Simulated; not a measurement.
# BRhSe3: from a guess to a relaxed structure

Where does this trial cell of BRhSe3 go when cell and atoms are let free?

Method: DFT PBE, scalar-relativistic, plane waves, PAW.

**1. Starting point**

It takes space group Pm-3m (No. 221, cubic). Conventional cell: a = 4.676 Å, b = 4.676 Å, c = 4.676 Å, α = 90.00°, β = 90.00°, γ = 90.00°. B (site symmetry m-3m) is surrounded by 6 Se at 2.34 Å. Rh (site symmetry m-3m) is surrounded by 12 Se at 3.31 Å. Around Se (site symmetry 4/mmm) lie 2 B at 2.34 Å and 4 Rh at 3.31 Å and 8 Se at 3.31 Å.

Structure file:

```xyz
5
Lattice="4.6761 0.0000 0.0000 0.0000 4.6761 0.0000 0.0000 0.0000 4.6761" Properties=species:S:1:pos:R:3 pbc="T T T"
B     0.0000    0.0000    0.0000
Rh    2.3381    2.3381    2.3381
Se    2.3381    0.0000    0.0000
Se    0.0000    2.3381    0.0000
Se    0.0000    0.0000    2.3381
```

A structure generator made this guess: random cell by space group and Wyckoff sites (Pm-3m, No. 221). Lengths come from tabulated atomic sizes and are only a guess.

**2. Probe: one point on a coarse mesh**

Input file input.yaml:

```yaml
crystal:
  lattice:
    - [4.67613768, 0.0, 0.0]
    - [0.0, 4.67613768, 0.0]
    - [0.0, 0.0, 4.67613768]
  atoms:
    - { symbol: B, position: [0.0, 0.0, 0.0] }
    - { symbol: Rh, position: [0.5, 0.5, 0.5], spin: 1.0 }
    - { symbol: Se, position: [0.5, 0.0, 0.0] }
    - { symbol: Se, position: [0.0, 0.5, 0.0] }
    - { symbol: Se, position: [0.0, 0.0, 0.5] }
basis:
  ecutwfc: 420
kpoints:
  mp_grid: { grid: [4, 4, 4] }
hamiltonian:
  xc: pbe
scf:
  occupations: { method: gaussian, width: 0.1 }
  lower_state_search: "off"
output:
  forces: true
  stress: true
  eigenvalues: true
  populations: true
magnetization:
  spin_polarized: true
```

On the command line:

```
$ dft run input.yaml --threads 1 --pin off --max-ram 2048MiB --backend cpu --events-out ev --progress --plain --runs-dir out
```

The log of the run, shortened:

```text
Warning: RAYON_NUM_THREADS=1 ignored (pool sized by the plan → 1); use --threads N
[...]
Pseudopotentials: kind: paw
Pseudopotential: B, paw, valence charge 3, recommended cutoff 420 eV (normal), B.paw
Pseudopotential: Rh, paw, valence charge 17, recommended cutoff 420 eV (normal), Rh.paw
Pseudopotential: Se, paw, valence charge 16, recommended cutoff 420 eV (normal), Se.paw
Functional definition: PBE
[...]
Crystal: 5 atoms, lattice volume = 102.250 Å³
Basis set: ecut = 420 eV, 2007 PW (Γ), exchange–correlation on 64×64×64 points (8 copies of the dense FFT grid, shifted against one another)
Bands: 42, of which v1, the nominal top of the filled ones, is band 34 counted from 1 (33 counted from 0)
Symmetry: 48 space group operations
Space group: Pm-3m (ITA 221), of the structure as read, at distance tolerance 4.7e-5 Å
Magnetic group: BNS 221.92 (UNI 1594), of the structure as read, at distance tolerance 4.7e-5 Å
k-points: 10 of 64
[...]
Starting moments: Σ|m| = 1 μB on 1 of 5 sites
[...]
SCF iter   1: F=—  HF=-22961.163450 eV  |F-HF|=—  |Δ(HF+E_count)|=         —  Δρ=2.26e-2 (↑2.26e-2 ↓1.76e-2)  dr2=3.28e0  dr2_m=4.09e-2  M=0.933 μB ∫|m|=0.983 μB  β_m=0.30  ethr=3.10e-3  ⟨swp⟩=5.2  Hψ=2725  notcnv=0
[...]
spin=Collinear: Kerker preconditioning applied to the charge; magnetization (m = ρ↑ − ρ↓) channel mixes plain (no charge-response kernel on spin).
[...]
SCF converged after 21 iterations
Magnetization: 0.4229 μB (34.2114 up, 33.7886 down)
Absolute magnetization: 0.4333 μB (∫|ρ↑−ρ↓|, with the PAW one-centre terms)
Spin contamination: 0.0161 ħ² per cell (⟨S²⟩ above its minimum at these occupations)
Per-site moments (μB) at R_I (Å): [(-0.0018756192246344435, 0.9644533965000001), (0.33208397632234515, 1.3639430736070963), (0.01915603081989806, 0.9644533965000001), (0.01915603081989861, 0.9644533965000001), (0.019156030819898, 0.9644533965000001)]
Free energy (F): -22960.911813 eV
[...]
E sigma→0 (E₀):  -22960.895433 eV
Entropy (-TS):   -0.032759 eV (-6.552 meV/atom)
Fermi energy:    9.221775 eV
[...]
--- Forces (eV/Å), atoms counted from 1 ---
  atom   1  B     -0.00000000     0.00000000     0.00000000
  atom   2  Rh     0.00000000    -0.00000000    -0.00000000
  atom   3  Se    -0.00000000    -0.00000000    -0.00000000
  atom   4  Se     0.00000000    -0.00000000     0.00000000
  atom   5  Se    -0.00000000    -0.00000000     0.00000000
[...]
--- Stress (GPa, compression-positive) ---
      -11.461606      -0.000000       0.000000
       -0.000000     -11.461606       0.000000
        0.000000       0.000000     -11.461606
  P = ⅓ Tr σ = -11.4616 GPa (-114.616 kbar)
--- Band table (eV; the first three rows and the last of 20) ---
[...]
--- Löwdin populations: 5 sites ---
  site symbol       q [e]    m [muB]
     0      B      3.4083    -0.0038
     1     Rh     16.7677     0.3267
     2     Se     15.8630     0.0340
     3     Se     15.8630     0.0340
     4     Se     15.8630     0.0340
  spilling = 0.003453 (of n_electrons = 68.000000)
```

Run time: 24 s. Hardware: 1 thread of Arm Neoverse N1, shared host; peak memory 0.44 GiB.

By site:

```
atom  moment in the atom's sphere (μB)  Löwdin electrons
  B1                              0.00              3.41
 Rh2                              0.33             16.77
 Se3                              0.02             15.86
 Se4                              0.02             15.86
 Se5                              0.02             15.86
```

The Löwdin counts miss 0.23 of the 68 electrons, which the atomic orbitals do not span, so they are no charges.

From the probe: pressure -11.5 GPa, largest force 0.00 eV/Å, gap on this mesh none (metal). A cheap, loose relaxation comes first.

**3. Coarse relaxation**

Edit input.yaml of step 2 so:

```diff
@@ -27 +27,6 @@
   spin_polarized: true
+relax:
+  adjacent_minimum: "off"
+  f_tol: 0.04
+  max_steps: 70
+  cell: { stress_tol: 0.4 }
```

On the command line:

```
$ dft run input.yaml --threads 1 --pin off --max-ram 2048MiB --backend cpu --events-out ev --progress --plain --runs-dir out
```

The log of the run:

```text
Warning: RAYON_NUM_THREADS=1 ignored (pool sized by the plan → 1); use --threads N
Engine: dft, aarch64-unknown-linux-gnu
[... 5 set-up lines as earlier in the session ...]
  parameter kappa = 0.804
  parameter beta = 0.06672455060314922
  exchange = pbe_x(kappa = kappa, mu = beta*pi^2/3)
  correlation = pbe_c(beta = beta)
Crystal: 5 atoms, lattice volume = 102.250 Å³
Basis set: ecut = 420 eV, 2007 PW (Γ), exchange–correlation on 64×64×64 points (8 copies of the dense FFT grid, shifted against one another)
Bands: 42, of which v1, the nominal top of the filled ones, is band 34 counted from 1 (33 counted from 0)
[... 2 set-up lines as earlier in the session ...]
Magnetic group: BNS 221.92 (UNI 1594), of the structure as read, at distance tolerance 4.7e-5 Å
k-points: 10 of 64
Non-local potential: B, projectors of the file, l = 0: 2, l = 1: 2, l = 2: 1
Non-local potential: Rh, projectors of the file, l = 0: 3, l = 1: 2, l = 2: 2, l = 3: 1
Non-local potential: Se, projectors of the file, l = 0: 2, l = 1: 2, l = 2: 3, l = 3: 1
PAW form: soft (Blöchl's): semilocal exchange-correlation on the pseudo side does not see the compensation charge
PAW one-centre angular grid: B, 110 points (default); XC on 64 Gauss nodes
PAW one-centre angular grid: Rh, 590 points (default); XC on 64 Gauss nodes
PAW one-centre angular grid: Se, 590 points (default); XC on 64 Gauss nodes
Initial density: superposition of atomic densities (chi_scale 0.1, normalization cell)
Starting moments: Σ|m| = 1 μB on 1 of 5 sites
Initial wavefunctions: pseudopotential atomic-orbital guess
Functional: x = pbe(κ = 0.804, μ = 0.2195149727645171), c = pbe(β = 0.06672455060314922)
SCF iter   1: F=—  HF=-22961.163455 eV  |F-HF|=—  |Δ(HF+E_count)|=         —  Δρ=2.26e-2 (↑2.26e-2 ↓1.76e-2)  dr2=3.28e0  dr2_m=4.09e-2  M=0.933 μB ∫|m|=0.983 μB  β_m=0.30  ethr=3.10e-3  ⟨swp⟩=5.2  Hψ=2725  notcnv=0
preconditioner: auto → Kerker (q_TF=auto, 2.549 Å⁻¹)  [metal: Δε(μ)=0.065 eV  Ē_g=8.045 eV  σ=0.100 eV  W_gap=0.33  n_scr=26 (ndim 8)  ℏωp=20.1 eV  f_vac=0.000  D(μ)=5.91/eV (n_scr^D=56)]
spin=Collinear: Kerker preconditioning applied to the charge; magnetization (m = ρ↑ − ρ↓) channel mixes plain (no charge-response kernel on spin).
SCF iter   2: F=—  HF=-22960.995739 eV  |F-HF|=—  |Δ(HF+E_count)|=   1.68e-1  Δρ=2.03e-2 (↑8.22e-3 ↓2.03e-2)  dr2=9.93e-1  dr2_m=8.11e-2  M=0.687 μB ∫|m|=0.733 μB  β_m=0.30  ethr=3.10e-3  ⟨swp⟩=2.0  Hψ=1117  notcnv=0  defer=26
SCF iter   3: F=—  HF=-22960.936008 eV  |F-HF|=—  |Δ(HF+E_count)|=   5.97e-2  Δρ=9.00e-3 (↑9.00e-3 ↓7.99e-3)  dr2=2.16e-1  dr2_m=3.50e-2  M=0.667 μB ∫|m|=0.735 μB  β_m=0.30  ethr=1.46e-3  ⟨swp⟩=1.9  Hψ=867  notcnv=0  defer=32
SCF iter   4: F=—  HF=-22960.902737 eV  |F-HF|=—  |Δ(HF+E_count)|=   3.33e-2  Δρ=5.47e-3 (↑4.28e-3 ↓5.47e-3)  dr2=7.75e-3  dr2_m=2.02e-2  M=0.696 μB ∫|m|=0.729 μB  β_m=0.30  ethr=3.18e-4  ⟨swp⟩=2.0  Hψ=1302  notcnv=0  defer=34
SCF iter   5: F=—  HF=-22960.903218 eV  |F-HF|=—  |Δ(HF+E_count)|=   4.81e-4  Δρ=4.22e-3 (↑3.89e-3 ↓4.22e-3)  dr2=2.48e-3  dr2_m=1.45e-2  M=0.661 μB ∫|m|=0.697 μB  β_m=0.30  ethr=1.14e-5  ⟨swp⟩=2.9  Hψ=1577  notcnv=0  defer=34
SCF iter   6: F=—  HF=-22960.905156 eV  |F-HF|=—  |Δ(HF+E_count)|=   1.94e-3  Δρ=3.41e-3 (↑3.41e-3 ↓3.09e-3)  dr2=5.85e-4  dr2_m=9.74e-3  M=0.651 μB ∫|m|=0.683 μB  β_m=0.30  ethr=3.65e-6  ⟨swp⟩=2.0  Hψ=1289  notcnv=0  defer=34
SCF iter   7: F=—  HF=-22960.906274 eV  |F-HF|=—  |Δ(HF+E_count)|=   1.12e-3  Δρ=2.83e-3 (↑2.79e-3 ↓2.83e-3)  dr2=1.46e-4  dr2_m=7.38e-3  M=0.629 μB ∫|m|=0.661 μB  β_m=0.30  ethr=8.61e-7  ⟨swp⟩=2.0  Hψ=1455  notcnv=0  defer=34
SCF iter   8: F=—  HF=-22960.907238 eV  |F-HF|=—  |Δ(HF+E_count)|=   9.64e-4  Δρ=2.46e-3 (↑2.35e-3 ↓2.46e-3)  dr2=5.06e-5  dr2_m=5.41e-3  M=0.616 μB ∫|m|=0.646 μB  β_m=0.30  ethr=2.15e-7  ⟨swp⟩=2.0  Hψ=1468  notcnv=0  defer=34
SCF iter   9: F=—  HF=-22960.907989 eV  |F-HF|=—  |Δ(HF+E_count)|=   7.51e-4  Δρ=2.10e-3 (↑2.10e-3 ↓2.08e-3)  dr2=2.11e-5  dr2_m=4.10e-3  M=0.603 μB ∫|m|=0.631 μB  β_m=0.30  ethr=7.45e-8  ⟨swp⟩=2.0  Hψ=1465  notcnv=0  defer=34
SCF iter  10: F=—  HF=-22960.908590 eV  |F-HF|=—  |Δ(HF+E_count)|=   6.01e-4  Δρ=1.89e-3 (↑1.79e-3 ↓1.89e-3)  dr2=4.03e-5  dr2_m=3.17e-3  M=0.592 μB ∫|m|=0.619 μB  β_m=0.30  ethr=3.10e-8  ⟨swp⟩=2.4  Hψ=1502  notcnv=0  defer=34
Mixer restart at iter 10: flushing history
spin-set hold released at iteration 10 (site moments contracting): the magnetisation degrees of freedom join the quasi-Newton model from the next iteration; the mixer history was flushed
SCF iter  11: F=—  HF=-22960.909077 eV  |F-HF|=—  |Δ(HF+E_count)|=   4.87e-4  Δρ=1.65e-3 (↑1.65e-3 ↓1.61e-3)  dr2=1.19e-5  dr2_m=2.49e-3  M=0.582 μB ∫|m|=0.607 μB  β_m=0.35  ethr=3.10e-8  ⟨swp⟩=2.0  Hψ=1071  notcnv=0  defer=34
SCF iter  12: F=—  HF=-22960.910650 eV  |F-HF|=—  |Δ(HF+E_count)|=   1.57e-3  Δρ=1.72e-3 (↑4.03e-4 ↓1.72e-3)  dr2=4.15e-3  dr2_m=1.03e-3  M=0.548 μB ∫|m|=0.569 μB  β_m=0.44  ethr=1.74e-8  ⟨swp⟩=2.5  Hψ=1574  notcnv=0  defer=34
SCF iter  13: F=—  HF=-22960.911452 eV  |F-HF|=—  |Δ(HF+E_count)|=   8.02e-4  Δρ=4.08e-4 (↑4.08e-4 ↓3.70e-4)  dr2=6.38e-5  dr2_m=1.22e-4  M=0.492 μB ∫|m|=0.510 μB  β_m=0.72  ethr=1.74e-8  ⟨swp⟩=2.7  Hψ=1610  notcnv=0  defer=34
SCF iter  14: F=—  HF=-22960.911666 eV  |F-HF|=—  |Δ(HF+E_count)|=   2.14e-4  Δρ=2.58e-4 (↑2.24e-4 ↓2.58e-4)  dr2=6.02e-6  dr2_m=5.14e-5  M=0.474 μB ∫|m|=0.490 μB  β_m=0.86  ethr=1.74e-8  ⟨swp⟩=2.4  Hψ=1516  notcnv=0  defer=34
SCF iter  15: F=—  HF=-22960.911802 eV  |F-HF|=—  |Δ(HF+E_count)|=   1.36e-4  Δρ=7.02e-5 (↑7.02e-5 ↓6.80e-5)  dr2=1.10e-6  dr2_m=4.28e-6  M=0.441 μB ∫|m|=0.456 μB  β_m=0.93  ethr=8.85e-9  ⟨swp⟩=3.0  Hψ=1623  notcnv=0  defer=34
SCF iter  16: F=—  HF=-22960.911812 eV  |F-HF|=—  |Δ(HF+E_count)|=   9.78e-6  Δρ=2.51e-5 (↑2.51e-5 ↓2.36e-5)  dr2=2.98e-7  dr2_m=5.16e-7  M=0.429 μB ∫|m|=0.444 μB  β_m=0.97  ethr=1.62e-9  ⟨swp⟩=2.7  Hψ=1543  notcnv=0  defer=34
SCF iter  17: F=—  HF=-22960.911813 eV  |F-HF|=—  |Δ(HF+E_count)|=   1.06e-6  Δρ=1.66e-5 (↑9.93e-6 ↓1.66e-5)  dr2=5.93e-7  dr2_m=1.23e-7  M=0.425 μB ∫|m|=0.439 μB  β_m=0.96  ethr=4.38e-10  ⟨swp⟩=2.1  Hψ=1504  notcnv=0  defer=34
iter 18 did not close the SCF: its close was put off for a magnetic moment that had not settled (scf_convergence_deferred on its scf_iter line)
SCF iter  18: F=-22960.911813 eV  HF=-22960.911813 eV  |F-HF|=2.03e-9  |Δ(HF+E_count)|=   1.29e-7  Δρ=7.31e-6 (↑5.21e-6 ↓7.31e-6)  dr2=3.24e-8  dr2_m=3.43e-8  M=0.423 μB ∫|m|=0.438 μB  β_m=0.98  ethr=1.47e-10  ⟨swp⟩=7.2  Hψ=3702  notcnv=0
iter 19 did not close the SCF: its close was put off for a magnetic moment that had not settled (scf_convergence_deferred on its scf_iter line)
SCF iter  19: F=-22960.911813 eV  HF=-22960.911813 eV  |F-HF|=3.34e-9  |Δ(HF+E_count)|=   8.78e-8  Δρ=2.51e-6 (↑2.19e-6 ↓2.51e-6)  dr2=1.00e-9  dr2_m=4.94e-9  M=0.424 μB ∫|m|=0.438 μB  β_m=0.99  ethr=4.77e-11  ⟨swp⟩=1.9  Hψ=2749  notcnv=0
iter 20 did not close the SCF: its close was put off for a magnetic moment that had not settled (scf_convergence_deferred on its scf_iter line)
SCF iter  20: F=-22960.911813 eV  HF=-22960.911813 eV  |F-HF|=2.62e-10  |Δ(HF+E_count)|=   1.27e-8  Δρ=1.15e-6 (↑1.15e-6 ↓9.15e-7)  dr2=2.46e-10  dr2_m=9.71e-10  M=0.423 μB ∫|m|=0.438 μB  β_m=1.00  ethr=1.47e-12  ⟨swp⟩=1.0  Hψ=2555  notcnv=0
SCF iter  21: F=-22960.911813 eV  HF=-22960.911813 eV  |F-HF|=4.37e-11  |Δ(HF+E_count)|=   2.74e-9  Δρ=2.17e-7 (↑1.41e-7 ↓2.17e-7)  dr2=7.10e-11  dr2_m=2.36e-11  M=0.423 μB ∫|m|=0.437 μB  ethr=1.00e-12  ⟨swp⟩=1.0  Hψ=2431  notcnv=0
SCF 1 converged in 21 iterations: F = -22960.911813 eV  dr2 = 7.10e-11
relax step   1: F+E_penalty+E_count = -22960.91181290 eV  Δ(F+E_penalty+E_count) = +0.000e0 eV  max|allowed force component| = 7.720e-29 eV/Å  Δτ_max = 0.0000 Å  P = -11.462 GPa  Ω = 102.250 Å³  (21 SCF iters, dr2 threshold 1.00e-7 eV, accepted)
[... 25 lines left out ...]
relax step   2: F+E_penalty+E_count = -22961.67047241 eV  Δ(F+E_penalty+E_count) = -7.587e-1 eV  max|allowed force component| = 1.519e-29 eV/Å  Δτ_max = 0.0000 Å  P = -4.326 GPa  Ω = 88.013 Å³  energy of the carried Pulay correction = +3.324e-3 eV  (12 SCF iters, dr2 threshold 5.00e-7 eV, accepted)
[... 21 lines left out ...]
relax step   3: F+E_penalty+E_count = -22961.72405833 eV  Δ(F+E_penalty+E_count) = -5.359e-2 eV  max|allowed force component| = 8.388e-30 eV/Å  Δτ_max = 0.0000 Å  P = +2.449 GPa  Ω = 81.180 Å³  energy of the carried Pulay correction = +5.104e-3 eV  (11 SCF iters, dr2 threshold 5.00e-7 eV, accepted)
[... 20 lines left out ...]
relax step   4: F+E_penalty+E_count = -22961.73877837 eV  Δ(F+E_penalty+E_count) = -1.472e-2 eV  max|allowed force component| = 9.926e-30 eV/Å  Δτ_max = 0.0000 Å  P = -0.269 GPa  Ω = 83.524 Å³  energy of the carried Pulay correction = +4.478e-3 eV  (10 SCF iters, dr2 threshold 5.00e-7 eV, accepted)
[... 13 lines left out ...]
relax step   5: F+E_penalty+E_count = -22961.73505749 eV  Δ(F+E_penalty+E_count) = +3.721e-3 eV  max|allowed force component| = 9.966e-30 eV/Å  Δτ_max = 0.0000 Å  P = -0.286 GPa  Ω = 83.524 Å³  stress off target by 2.86e-1 GPa  SCF on the basis re-selected at this cell (its energy is not comparable with the rows above)  (6 SCF iters)
basis re-selected at this cell: Δ(F+E_penalty+E_count) = +3.721e-3 eV, ΔP = -0.017 GPa vs the last step (what re-selecting the basis moved, of the pressure what is left beyond the Pulay correction that the steps carried, after the strain that the cell walked since its last selection, with what the two solves' SCF thresholds leave and, on support functions, any second-order correction that the steps lacked; it is no measure of the basis error at this ecutwfc). The dense FFT grid was sized anew with the basis: this SCF ran on 30×30×30 points, the steps before it on 32×32×32, so part of this shift can come from that change (see relax.cell in the input reference). This SCF's stress stands 2.86e-1 GPa from its target on what of the cell is left free (relax.cell.stress_tol is 4.00e-1 GPa) and its largest allowed force component is 9.97e-30 eV/Å (relax.f_tol is 4.00e-2 eV/Å): within both
SCF converged after 6 iterations
Magnetization: -0.0000 μB (34.0000 up, 34.0000 down)
Absolute magnetization: 0.0000 μB (∫|ρ↑−ρ↓|, with the PAW one-centre terms)
Spin contamination: 0.0000 ħ² per cell (⟨S²⟩ above its minimum at these occupations)
Per-site moments (μB) at R_I (Å): [(8.770832971460994e-7, 0.9015662265384944), (-6.892401364502625e-6, 1.2750071849482734), (-5.525548463145443e-6, 0.9015662265384944), (-5.525548463840619e-6, 0.9015662265384944), (-5.525548463400659e-6, 0.9015662265384944)]
Free energy (F): -22961.735057 eV
Harris-Foulkes:  -22961.735057 eV  (|F-HF|=5.82e-11)
Internal energy: -22961.705960 eV  (E = F + TS)
E sigma→0 (E₀):  -22961.720509 eV
Entropy (-TS):   -0.029097 eV (-5.819 meV/atom)
Fermi energy:    12.749387 eV
--- Per-component energies (eV) ---
  E_band       = -1181.740867
  E_kinetic    = 971.307396
  E_local      = -8198.692193  (includes V_loc(G=0)·N_el)
  E_nonlocal   = -1408.804096
  E_hartree    = 3844.097530
  E_xc         = -562.936224
  E_vxc        = -606.457626  (∫ρ·V_xc dr)
  E_paw        = -9405.120638  (= ΣΔE_a)
  E_vpaw       = 372.709576  (= ΣTr[D̂ρ^β])
  E_aug_tail   = -0.000842  (compensation charges beyond the density's cutoff)
  E_ewald      = -8201.556893
  E_smearing   = -0.029097  (= −TS)
  E_closure    = 0.000000  (closes the sum)
  Σ components = -22961.735057   (vs F -22961.735057, Δ=0.00e0)
--- Forces (eV/Å), atoms counted from 1 ---
  atom   1  B     -0.00000000     0.00000000     0.00000000
  atom   2  Rh    -0.00000000     0.00000000     0.00000000
  atom   3  Se     0.00000000     0.00000000     0.00000000
  atom   4  Se    -0.00000000     0.00000000    -0.00000000
  atom   5  Se    -0.00000000    -0.00000000     0.00000000
  max |Σ_I F_I| component: 1.47e-29 eV/Å
--- Stress (GPa, compression-positive) ---
       -0.285742      -0.000000       0.000000
       -0.000000      -0.285742       0.000000
        0.000000       0.000000      -0.285742
  P = ⅓ Tr σ = -0.2857 GPa (-2.857 kbar)
--- Band table (eV; the first three rows and the last of 20) ---
  k-point 0 ↑: bands = ["-65.0550", "-35.8486", "-35.8437", "-35.8437", "-35.8437", "-35.8398", "-35.8398", "-35.8301", "-35.8301", "-35.8301", "-35.8281", "-35.8281", "-35.8245", "-35.8245", "-35.8245", "-35.8215", "-32.9659", "-32.9659", "-32.9659", "-3.8901", "0.4857", "0.4857", "5.4278", "5.4278", "5.4278", "9.1278", "11.1655", "11.1655", "11.1655", "11.1669", "11.1669", "11.5257", "11.5257", "11.5257", "11.9521", "11.9521", "11.9521", "15.4266", "19.0809", "19.0809", "19.0809", "20.0778"]
[... 3 lines left out ...]
--- Relaxed structure (4 steps of the walk, 4 accepted, 1 SCFs on fresh bases) ---
  F+E_penalty+E_count = -22961.73505749 eV   max|allowed force component| = 9.966e-30 eV/Å   (the final SCF, on the basis selected at the relaxed cell)
  cell:  # Å, volume = 83.5240 Å³
    - [4.371230189277549, 1.2438297557500896e-33, -1.2839532962581571e-33]
    - [1.5407439555097887e-33, 4.371230189277549, -6.419766481290786e-35]
    - [-2.5679065925163135e-34, 6.419766481290786e-35, 4.371230189277549]
  atoms:
    - { symbol: B, position: [2.3174180406972788e-33, 6.58981433373926e-35, 1.2642330703082125e-47] }
    - { symbol: Rh, position: [0.5, 0.5, 0.5] }
    - { symbol: Se, position: [0.5, 6.150493378154644e-34, 3.7611145000417377e-47] }
    - { symbol: Se, position: [-1.471725201201699e-33, 0.5, -5.4915119447778e-35] }
    - { symbol: Se, position: [-8.676588872757155e-34, -1.0873193650667732e-33, 0.5] }
--- Löwdin populations: 5 sites ---
  site symbol       q [e]    m [muB]
     0      B      3.5025     0.0000
     1     Rh     16.8628    -0.0000
     2     Se     15.7697    -0.0000
     3     Se     15.7697    -0.0000
     4     Se     15.7697    -0.0000
  spilling = 0.004791 (of n_electrons = 68.000000)
```

Wall time 76 s (1 thread of Arm Neoverse N1, shared host); peak memory 0.47 GiB.

The steps of the relaxation:

```csv
step,E - E(step 1) (eV/cell),largest force component (eV/Å),pressure (GPa),volume (Å³)
1,0.0000,0.0000,-11.46,102.25
2,-0.7587,0.0000,-4.33,88.01
3,-0.8122,0.0000,2.45,81.18
4,-0.8270,0.0000,-0.27,83.52
5,-0.8232,0.0000,-0.29,83.52
```

Step 1 is the start. Step 5 repeats the geometry before it on a plane-wave basis chosen anew for that cell, so its energy need not be comparable with the rows above.

|  | before | after | change |
| --- | --- | --- | --- |
| a (Å) | 4.676 | 4.371 | -6.5 % |
| b (Å) | 4.676 | 4.371 | -6.5 % |
| c (Å) | 4.676 | 4.371 | -6.5 % |
| volume (Å³/atom) | 20.45 | 16.70 | -18.3 % |
| shortest distance (Å) | 2.338 | 2.186 | -6.5 % |
| space group (0.01 Å) | Pm-3m | Pm-3m | same |

The run keeps the 48 symmetry operations of the start, so it could not have lowered the symmetry.

By site:

```
atom  Löwdin electrons
  B1              3.50
 Rh2             16.86
 Se3             15.77
 Se4             15.77
 Se5             15.77
```

The Löwdin counts miss 0.33 of the 68 electrons, which the atomic orbitals do not span, so they are no charges.

(Part 1 of 2 ends here.)
